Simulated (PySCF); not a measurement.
# C7H9FO: a tour of settings, part 2 of 3

PySCF 2.14.0. Atoms count from 0. The steps go on from the part before.

## 4. Spin-spin couplings: PBE0/def2-SVP

What the job is given:

```
{"job": {"kind": "j", "xc": "PBE0", "basis": "def2-SVP", "scf": {"conv": 1e-06}}, "charge": 0, "multiplicity": 1}
C      2.417001    -0.053373    -0.429978
C      1.230259     0.241337    -0.927215
C     -0.032726     0.301895    -0.110452
C     -0.103585     1.698841     0.420767
O     -0.770746     2.609274     0.076047
F      0.791072     1.880391     1.439056
C     -1.336536    -0.143266    -0.798021
C     -1.644052    -1.052965     0.401687
C     -0.247138    -0.776769     0.976766
H      2.559529    -0.272521     0.615063
H      3.296138    -0.083345    -1.049930
H      1.102075     0.481715    -1.974064
H     -2.047025     0.659443    -0.983307
H     -1.157421    -0.687122    -1.722629
H     -2.447613    -0.674120     1.028735
H     -1.845832    -2.092661     0.156713
H     -0.213464    -0.418689     2.003376
H      0.441305    -1.611749     0.865729
```

With the program's defaults for keys left out, this is: PBE0/def2-SVP indirect spin-spin coupling, non-relativistic, gas phase.

Log:

```text
final grid: 149616 points
cycle   1  E = -446.1918274653  dE =  1.380e+00  |g| = 9.198e-01  |ddm| = 4.631e+00
cycle   2  E = -445.7863034941  dE =  4.055e-01  |g| = 1.741e+00  |ddm| = 2.200e+00
cycle   3  E = -446.3489596801  dE = -5.627e-01  |g| = 2.435e-01  |ddm| = 1.563e+00
cycle   4  E = -446.3600849193  dE = -1.113e-02  |g| = 7.748e-02  |ddm| = 3.006e-01
cycle   5  E = -446.3610267490  dE = -9.418e-04  |g| = 2.195e-02  |ddm| = 7.237e-02
cycle   6  E = -446.3611325485  dE = -1.058e-04  |g| = 5.562e-03  |ddm| = 2.929e-02
cycle   7  E = -446.3611382090  dE = -5.660e-06  |g| = 2.182e-03  |ddm| = 7.686e-03
cycle   8  E = -446.3611393079  dE = -1.099e-06  |g| = 6.132e-04  |ddm| = 2.698e-03
cycle   9  E = -446.3611393908  dE = -8.292e-08  |g| = 2.214e-04  |ddm| = 8.753e-04
converged SCF energy = -446.3611393908

Indirect spin-spin couplings (Hz)
  i      j    bonds     total        FC       PSO       DSO        SD
  0 C    5 F    4      3.617     3.901    -0.465     0.116     0.066
  0 C    9 H    1    214.130   213.450    -0.082     0.761         -
  0 C   10 H    1    220.071   219.412    -0.008     0.668         -
  0 C   11 H    2     -6.640    -4.901    -1.261    -0.478         -
  0 C   12 H    4     -0.253    -0.142     0.227    -0.337         -
  0 C   13 H    4     -0.258    -0.224     0.126    -0.159         -
  0 C   14 H    5      0.174     0.272     0.197    -0.295         -
  0 C   16 H    4     -0.505    -0.394    -0.033    -0.077         -
  0 C   17 H    4     -0.452    -0.504    -0.218     0.271         -
  1 C    5 F    3     -3.820    -4.438     0.449     0.095     0.075
  1 C    9 H    2    -10.787    -8.861    -1.535    -0.391         -
  1 C   10 H    2     -5.974    -4.173    -1.348    -0.453         -
  1 C   11 H    1    222.640   221.844    -0.224     1.021         -
  1 C   12 H    3      1.982     2.085     0.071    -0.174         -
  1 C   13 H    3      7.180     7.098    -0.192     0.274         -
  1 C   14 H    4     -0.695    -0.581     0.223    -0.337         -
  1 C   15 H    4      0.370     0.420     0.116    -0.166         -
  1 C   16 H    3      2.510     2.671     0.059    -0.220         -
  1 C   17 H    3      6.952     6.916    -0.191     0.227         -
  2 C    5 F    2     95.274   100.825    -5.680     0.199    -0.069
  2 C    9 H    3      8.290     8.301    -0.220     0.209         -
  2 C   10 H    3     12.687    12.913     0.115    -0.341         -
  2 C   11 H    2      2.030     2.082    -0.131     0.079         -
  2 C   12 H    2     -7.713    -8.034     0.246     0.075         -
  2 C   13 H    2     -7.392    -7.712     0.227     0.093         -
  2 C   14 H    3      1.837     1.917     0.042    -0.122         -
  2 C   15 H    3      7.748     7.896     0.131    -0.279         -
  2 C   16 H    2     -7.027    -7.298     0.190     0.081         -
  2 C   17 H    2     -8.050    -8.398     0.222     0.127         -
  3 C    5 F    1   -529.360  -494.350   -37.202     1.245     0.947
  3 C    9 H    4     -3.300    -3.299    -0.106     0.105         -
  3 C   10 H    4     -3.667    -3.628     0.135    -0.174         -
  3 C   11 H    3      2.507     2.416    -0.021     0.112         -
  3 C   12 H    3      7.612     7.637    -0.376     0.351         -
  3 C   13 H    3      8.940     9.014     0.121    -0.196         -
  3 C   14 H    4     -0.161    -0.242    -0.067     0.148         -
  3 C   15 H    4     -0.823    -0.769     0.220    -0.275         -
  3 C   16 H    3      7.485     7.318    -0.245     0.412         -
  3 C   17 H    3      6.151     6.195     0.147    -0.190         -
  4 O    5 F    2     -4.303   -65.065    63.151     0.181    -2.569
  4 O    9 H    5      0.215     0.054    -0.004     0.165         -
  4 O   12 H    4      0.258     0.163     0.302    -0.207         -
  4 O   13 H    4      0.226     0.094    -0.002     0.133         -
  4 O   16 H    4      0.163     0.076    -0.038     0.124         -
  4 O   17 H    4     -0.389    -0.509    -0.118     0.238         -
  5 F    6 C    3      5.217     5.025     0.182    -0.268     0.278
  5 F    7 C    4      0.383     0.443     0.185    -0.174    -0.070
  5 F    8 C    3      3.917     4.901    -1.175     0.151     0.040
  5 F    9 H    5      2.798     2.775    -1.065     1.107    -0.019
  5 F   10 H    5      0.414     0.586     0.446    -0.669     0.051
  5 F   11 H    4     -0.160    -0.167     1.161    -1.024    -0.131
  5 F   12 H    4     -1.496    -0.674     0.390    -1.108    -0.104
  5 F   13 H    4      7.158     7.197     1.147    -1.414     0.228
  5 F   14 H    5      0.499     0.418     0.627    -0.417    -0.129
  5 F   15 H    5     -0.287     0.092     0.854    -1.169    -0.064
  5 F   16 H    4      1.918     1.554    -0.882     1.424    -0.178
  5 F   17 H    4     -0.515    -0.005     0.117    -0.492    -0.135
  6 C    9 H    4     -0.878    -0.821     0.172    -0.230         -
  6 C   10 H    4     -0.498    -0.428     0.190    -0.260         -
  6 C   11 H    3      6.211     6.117    -0.081     0.174         -
  6 C   12 H    1    178.309   177.052     0.246     1.011         -
  6 C   13 H    1    173.935   172.537     0.402     0.996         -
  6 C   14 H    2     -7.348    -7.562     0.322    -0.107         -
  6 C   15 H    2     -6.865    -7.048     0.337    -0.154         -
  6 C   16 H    3      5.877     6.044     0.202    -0.369         -
  6 C   17 H    3      1.553     1.657     0.110    -0.215         -
  7 C   11 H    4     -0.468    -0.425     0.203    -0.247         -
  7 C   12 H    2     -6.945    -7.155     0.353    -0.144         -
  7 C   13 H    2     -7.530    -7.763     0.363    -0.130         -
  7 C   14 H    1    171.069   169.668     0.495     0.906         -
  7 C   15 H    1    175.900   174.546     0.475     0.878         -
  7 C   16 H    2     -6.722    -6.919     0.334    -0.137         -
  7 C   17 H    2     -7.538    -7.757     0.335    -0.115         -
  8 C    9 H    4     -0.730    -0.834    -0.230     0.333         -
  8 C   10 H    4     -0.692    -0.595     0.154    -0.250         -
  8 C   11 H    3      4.872     4.988     0.213    -0.329         -
  8 C   12 H    3      6.335     6.494     0.206    -0.366         -
  8 C   13 H    3      1.297     1.399     0.121    -0.224         -
  8 C   14 H    2     -7.363    -7.549     0.289    -0.103         -
  8 C   15 H    2     -6.810    -6.990     0.326    -0.146         -
  8 C   16 H    1    177.154   175.858     0.258     1.039         -
  8 C   17 H    1    175.673   174.373     0.274     1.026         -
  9 H   10 H    2     -4.847    -4.107     2.500    -3.240         -
  9 H   11 H    3     11.491    13.000     1.548    -3.056         -
  9 H   12 H    5     -0.275     0.125     0.877    -1.277         -
  9 H   13 H    5     -0.197     0.090     0.603    -0.890         -
  9 H   14 H    6     -0.306    -0.062     0.612    -0.856         -
  9 H   16 H    5      0.447     0.175    -0.646     0.918         -
  9 H   17 H    5      0.582    -0.072    -1.389     2.043         -
 10 H   11 H    3      8.437     8.893     0.071    -0.527         -
 10 H   14 H    6     -0.492    -0.120     0.822    -1.195         -
 10 H   15 H    6     -0.215     0.041     0.567    -0.824         -
 10 H   16 H    5     -0.199     0.191     0.770    -1.161         -
 11 H   12 H    4     -0.228    -0.224     0.126    -0.130         -
 11 H   13 H    4      0.197    -0.365    -1.018     1.580         -
 11 H   14 H    5     -0.306     0.077     0.973    -1.356         -
 11 H   16 H    4     -0.529     0.037     1.235    -1.801         -
 11 H   17 H    4     -0.719    -0.383     0.706    -1.041         -
 12 H   13 H    2    -13.233   -12.859     1.617    -1.991         -
 12 H   14 H    3      7.438     7.220    -0.118     0.336         -
 12 H   15 H    3      2.255     2.855     1.296    -1.897         -
 12 H   16 H    4      1.301     1.724     0.934    -1.357         -
 12 H   17 H    4     -1.601    -0.898     1.450    -2.153         -
 13 H   14 H    3      5.515     6.253     1.564    -2.302         -
 13 H   15 H    3      7.208     7.043    -0.046     0.211         -
 13 H   16 H    4     -1.580    -0.878     1.459    -2.161         -
 13 H   17 H    4     -0.250    -0.112     0.261    -0.400         -
 14 H   15 H    2    -12.730   -12.246     1.823    -2.307         -
 14 H   16 H    3      7.319     7.102    -0.126     0.343         -
 14 H   17 H    3      5.943     6.679     1.540    -2.276         -
 15 H   16 H    3      2.097     2.687     1.262    -1.852         -
 15 H   17 H    3      7.110     6.935    -0.093     0.267         -
 16 H   17 H    2    -13.181   -12.854     1.528    -1.854         -
```

Run time: 34 s. Hardware: 1 thread of Intel Xeon Platinum 8488C, shared host; peak memory 0.86 GiB.

The basis is not made for couplings: without tight functions at the nuclei these values are rough.

Key values: J(C3,F5) -529.4 Hz, J(C1,H11) 222.6 Hz, J(C0,H10) 220.1 Hz (means over like pairs).

## 5. Indirect couplings: PW91/6-31G*

The job, as its differences from that of step 4:

```diff
@@ -1,2 +1,2 @@
-{"job": {"kind": "j", "xc": "PBE0", "basis": "def2-SVP", "scf": {"conv": 1e-06}}, "charge": 0, "multiplicity": 1}
+{"job": {"kind": "j", "xc": "PW91", "basis": "6-31G*", "grid": 1, "scf": {"level_shift": 0.2}}, "charge": 0, "multiplicity": 1}
 C      2.417001    -0.053373    -0.429978
```

Level: PW91/6-31G* indirect spin-spin coupling, non-relativistic, gas phase.

Log:

```text
final grid: 68992 points
cycle   1  E = -446.7829888434  dE =  1.188e+00  |g| = 1.043e+00  |ddm| = 4.021e+00
cycle   2  E = -446.4271375145  dE =  3.559e-01  |g| = 1.801e+00  |ddm| = 1.823e+00
cycle   3  E = -446.9671627589  dE = -5.400e-01  |g| = 4.224e-01  |ddm| = 8.854e-01
cycle   4  E = -447.0005554762  dE = -3.339e-02  |g| = 1.156e-01  |ddm| = 2.715e-01
cycle   5  E = -447.0034372687  dE = -2.882e-03  |g| = 2.383e-02  |ddm| = 9.547e-02
cycle   6  E = -447.0035562494  dE = -1.190e-04  |g| = 1.220e-02  |ddm| = 3.081e-02
cycle   7  E = -447.0035802773  dE = -2.403e-05  |g| = 5.180e-03  |ddm| = 9.861e-03
cycle   8  E = -447.0035852223  dE = -4.945e-06  |g| = 1.699e-03  |ddm| = 3.616e-03
cycle   9  E = -447.0035857950  dE = -5.728e-07  |g| = 4.332e-04  |ddm| = 1.234e-03
cycle  10  E = -447.0035858393  dE = -4.423e-08  |g| = 9.166e-05  |ddm| = 3.793e-04
cycle  11  E = -447.0035858419  dE = -2.598e-09  |g| = 2.956e-05  |ddm| = 1.109e-04
cycle  12  E = -447.0035858421  dE = -2.558e-10  |g| = 1.266e-05  |ddm| = 4.310e-05
level shift removed, Fock matrix diagonalised once more
converged SCF energy = -447.0035858421

Indirect spin-spin couplings (Hz)
  i      j    bonds     total        FC       PSO       DSO        SD
  0 C    5 F    4      0.583     0.990    -0.550     0.116     0.027
  0 C    9 H    1    159.835   158.963     0.067     0.805         -
  0 C   10 H    1    160.277   159.412     0.155     0.710         -
  0 C   11 H    2     -0.698     0.920    -1.143    -0.475         -
  0 C   12 H    4     -0.155    -0.032     0.214    -0.337         -
  0 C   16 H    4     -0.388    -0.271    -0.041    -0.075         -
  0 C   17 H    4     -0.177    -0.232    -0.216     0.271         -
  1 C    5 F    3     -1.737    -2.480     0.455     0.097     0.190
  1 C    9 H    2     -3.784    -1.976    -1.422    -0.386         -
  1 C   10 H    2     -1.757    -0.056    -1.255    -0.446         -
  1 C   11 H    1    161.566   160.630    -0.131     1.067         -
  1 C   12 H    3      1.144     1.263     0.052    -0.171         -
  1 C   13 H    3      5.266     5.195    -0.208     0.278         -
  1 C   14 H    4     -0.491    -0.373     0.218    -0.336         -
  1 C   15 H    4      0.493     0.552     0.105    -0.165         -
  1 C   16 H    3      1.885     2.051     0.052    -0.218         -
  1 C   17 H    3      5.111     5.080    -0.197     0.228         -
  2 C    5 F    2     40.790    46.572    -5.943     0.207    -0.046
  2 C    9 H    3      5.522     5.552    -0.243     0.213         -
  2 C   10 H    3      8.725     8.979     0.084    -0.339         -
  2 C   11 H    2      5.277     5.360    -0.169     0.085         -
  2 C   12 H    2     -3.397    -3.672     0.194     0.082         -
  2 C   13 H    2     -2.189    -2.461     0.172     0.099         -
  2 C   14 H    3      1.267     1.376     0.009    -0.118         -
  2 C   15 H    3      7.022     7.196     0.102    -0.276         -
  2 C   16 H    2     -3.031    -3.256     0.137     0.088         -
  2 C   17 H    2     -3.055    -3.357     0.169     0.134         -
  3 C    5 F    1   -359.200  -323.718   -37.802     1.279     1.041
  3 C    9 H    4     -1.738    -1.742    -0.103     0.106         -
  3 C   10 H    4     -1.962    -1.911     0.122    -0.173         -
  3 C   11 H    3      1.482     1.401    -0.034     0.116         -
  3 C   12 H    3      6.041     6.069    -0.384     0.355         -
  3 C   13 H    3      6.492     6.575     0.108    -0.192         -
  3 C   15 H    4     -0.446    -0.384     0.210    -0.273         -
  3 C   16 H    3      6.248     6.080    -0.247     0.414         -
  3 C   17 H    3      4.431     4.484     0.133    -0.187         -
  4 O    5 F    2     48.417   -11.944    62.407     0.168    -2.213
  4 O    9 H    5      0.168     0.003     0.003     0.162         -
  4 O   13 H    4      0.199     0.052     0.016     0.130         -
  5 F    6 C    3      0.865     0.815     0.080    -0.266     0.236
  5 F    8 C    3     -0.555     0.499    -1.269     0.154     0.061
  5 F    9 H    5      2.044     2.004    -1.047     1.110    -0.023
  5 F   11 H    4     -0.430    -0.106     0.815    -1.006    -0.133
  5 F   12 H    4     -1.749    -0.535     0.034    -1.094    -0.154
  5 F   13 H    4      4.379     4.678     0.854    -1.401     0.247
  5 F   14 H    5      0.207     0.350     0.384    -0.406    -0.121
  5 F   15 H    5     -0.599    -0.012     0.638    -1.160    -0.065
  5 F   16 H    4      1.308     1.163    -1.114     1.435    -0.175
  5 F   17 H    4     -0.645     0.120    -0.148    -0.477    -0.140
  6 C    9 H    4     -0.513    -0.451     0.167    -0.229         -
  6 C   10 H    4     -0.184    -0.099     0.173    -0.258         -
  6 C   11 H    3      4.996     4.909    -0.092     0.178         -
  6 C   12 H    1    150.791   149.434     0.308     1.050         -
  6 C   13 H    1    151.347   149.841     0.472     1.034         -
  6 C   14 H    2     -2.732    -2.891     0.263    -0.104         -
  6 C   15 H    2     -2.818    -2.948     0.281    -0.151         -
  6 C   16 H    3      4.865     5.054     0.178    -0.368         -
  6 C   17 H    3      1.178     1.305     0.086    -0.213         -
  7 C   10 H    5     -0.173    -0.085     0.181    -0.269         -
  7 C   11 H    4     -0.309    -0.257     0.194    -0.247         -
  7 C   12 H    2     -3.087    -3.247     0.299    -0.139         -
  7 C   13 H    2     -2.898    -3.078     0.307    -0.127         -
  7 C   14 H    1    149.083   147.583     0.557     0.944         -
  7 C   15 H    1    148.935   147.476     0.542     0.916         -
  7 C   16 H    2     -2.929    -3.073     0.277    -0.133         -
  7 C   17 H    2     -2.885    -3.050     0.276    -0.112         -
  8 C    9 H    4     -0.207    -0.318    -0.225     0.336         -
  8 C   10 H    4     -0.197    -0.077     0.127    -0.248         -
  8 C   11 H    3      3.681     3.805     0.203    -0.327         -
  8 C   12 H    3      5.316     5.496     0.184    -0.364         -
  8 C   13 H    3      0.955     1.081     0.096    -0.222         -
  8 C   14 H    2     -2.749    -2.879     0.230    -0.100         -
  8 C   15 H    2     -2.650    -2.776     0.269    -0.143         -
  8 C   16 H    1    149.904   148.513     0.314     1.077         -
  8 C   17 H    1    153.039   151.648     0.327     1.064         -
  9 H   10 H    2     -2.868    -1.605     1.908    -3.170         -
  9 H   11 H    3     14.331    16.064     1.298    -3.031         -
  9 H   12 H    5     -0.327     0.144     0.797    -1.269         -
  9 H   13 H    5     -0.287     0.077     0.516    -0.880         -
  9 H   14 H    6     -0.343    -0.056     0.564    -0.850         -
  9 H   15 H    6     -0.168     0.041     0.355    -0.564         -
  9 H   16 H    5      0.506     0.227    -0.645     0.924         -
  9 H   17 H    5      0.600    -0.096    -1.350     2.046         -
 10 H   11 H    3      9.364    10.021    -0.169    -0.488         -
 10 H   14 H    6     -0.583    -0.137     0.742    -1.189         -
 10 H   15 H    6     -0.256     0.069     0.492    -0.817         -
 10 H   16 H    5     -0.299     0.202     0.649    -1.151         -
 11 H   12 H    4     -0.249    -0.157     0.024    -0.115         -
 11 H   13 H    4      0.210    -0.322    -1.062     1.593         -
 11 H   14 H    5     -0.388     0.067     0.891    -1.346         -
 11 H   15 H    5     -0.204     0.090     0.521    -0.815         -
 11 H   16 H    4     -0.357     0.311     1.119    -1.787         -
 11 H   17 H    4     -0.752    -0.314     0.588    -1.026         -
 12 H   13 H    2    -14.050   -13.208     1.070    -1.912         -
 12 H   14 H    3      9.669     9.664    -0.364     0.369         -
 12 H   15 H    3      2.634     3.453     1.053    -1.871         -
 12 H   16 H    4      1.654     2.206     0.787    -1.340         -
 12 H   17 H    4     -1.765    -0.931     1.302    -2.136         -
 13 H   14 H    3      6.531     7.490     1.319    -2.277         -
 13 H   15 H    3      9.561     9.602    -0.284     0.243         -
 13 H   16 H    4     -1.773    -0.939     1.309    -2.144         -
 13 H   17 H    4     -0.215     0.034     0.131    -0.379         -
 14 H   15 H    2    -13.593   -12.638     1.276    -2.231         -
 14 H   16 H    3      9.511     9.508    -0.374     0.377         -
 14 H   17 H    3      7.099     8.056     1.294    -2.251         -
 15 H   16 H    3      2.410     3.217     1.019    -1.826         -
 15 H   17 H    3      9.335     9.367    -0.331     0.300         -
 16 H   17 H    2    -13.927   -13.131     0.982    -1.777         -
```

Run time: 23 s. Hardware: 1 thread of Intel Xeon Platinum 8488C, shared host; peak memory 0.5 GiB.

This basis has no tight s functions, so the Fermi-contact terms are rough.

This run: J(C3,F5) -359.2 Hz, J(C1,H11) 161.6 Hz, J(C0,H10) 160.3 Hz (means over like pairs).

(Continued in part 3 of 3.)
